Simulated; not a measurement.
This script makes vertical energies of changing the electron count of C₂H₆GeN₂, SMILES [CH3][GeH2][N]=C=N with the program through its Python package.

Script `ip_c2h6gen2.py`:
```python
"""Removing and adding an electron on C2H6GeN2 at fixed geometry."""

import dft


def total_energy(molecule, charge=0, unpaired=0):
    calc = (
        molecule.calculation()
        .basis(gaussian="def2-SVPD")
        .functional("cam_b3lyp")
    )
    if charge:
        calc = calc.charge(charge)
    if unpaired:
        calc = calc.spin("collinear", total=unpaired)
    report = calc.run(threads=1, pin="off").report
    if report["published_state_doubts"]:
        print("  doubts:", report["published_state_doubts"])
    return report["free_energy_ev"]

mol = (
    dft.Crystal.molecule()
    .atom("C", (-0.9232, 0.8188, 0.4568))
    .atom("Ge", (0.8258, 0.3346, 0.9615))
    .atom("N", (1.4563, -0.9558, -0.2211))
    .atom("C", (0.8532, -1.3593, -1.1794))
    .atom("N", (0.0697, -1.7884, -2.1611))
    .atom("H", (-1.3484, 1.6488, 1.1485))
    .atom("H", (-1.6114, -0.0205, 0.4775))
    .atom("H", (-0.9154, 1.2973, -0.5897))
    .atom("H", (1.7581, 1.5976, 0.9683))
    .atom("H", (0.8014, -0.2367, 2.4245))
    .atom("H", (-0.9007, -1.3934, -2.2651))
)

# delta-SCF style differences, no relaxation
parent = total_energy(mol, 0, 0)
cation = total_energy(mol, 1, 1)
print(f"E(N)   = {parent:.5f} eV")
print(f"E(N-1) = {cation:.5f} eV  (1 unpaired)")
print(f"vertical ionisation energy {cation - parent:.3f} eV")
anion = total_energy(mol, -1, 1)
print(f"E(N+1) = {anion:.5f} eV  (1 unpaired)")
print(f"vertical electron affinity {parent - anion:.3f} eV" + ("" if anion < parent else " (unbound in this basis)"))
print(f"fundamental gap IP - EA = {cation + anion - 2 * parent:.3f} eV")
```

What does it cost to change the electron count at this fixed geometry?

At this unrelaxed geometry removing an electron costs 9.22 eV and an added one is unbound in this basis (by 0.71 eV).

The output:

```console
$ python ip_c2h6gen2.py
E(N)   = -61658.93997 eV
E(N-1) = -61649.72340 eV  (1 unpaired)
vertical ionisation energy 9.217 eV
E(N+1) = -61658.23077 eV  (1 unpaired)
vertical electron affinity -0.709 eV (unbound in this basis)
fundamental gap IP - EA = 9.926 eV
```

Caveats:
- Total energies depend on the basis set; only differences at equal settings carry meaning.
- The geometry is a force-field or estimated start, not a minimum of this method, and the basis set is short of its limit. All parts are taken at fixed geometry, without zero-point energy. At an unrelaxed start these energies can be a whole eV from those at the minimum, and a small affinity can change sign.
- A negative electron affinity means that the anion is unbound here; its size hangs on the basis and tends to about zero as the basis grows, and so does its part in any gap built on it.
- Timing: 79 s on 1 thread of Arm Neoverse V1, on a shared host, peak memory 0.84 GiB.
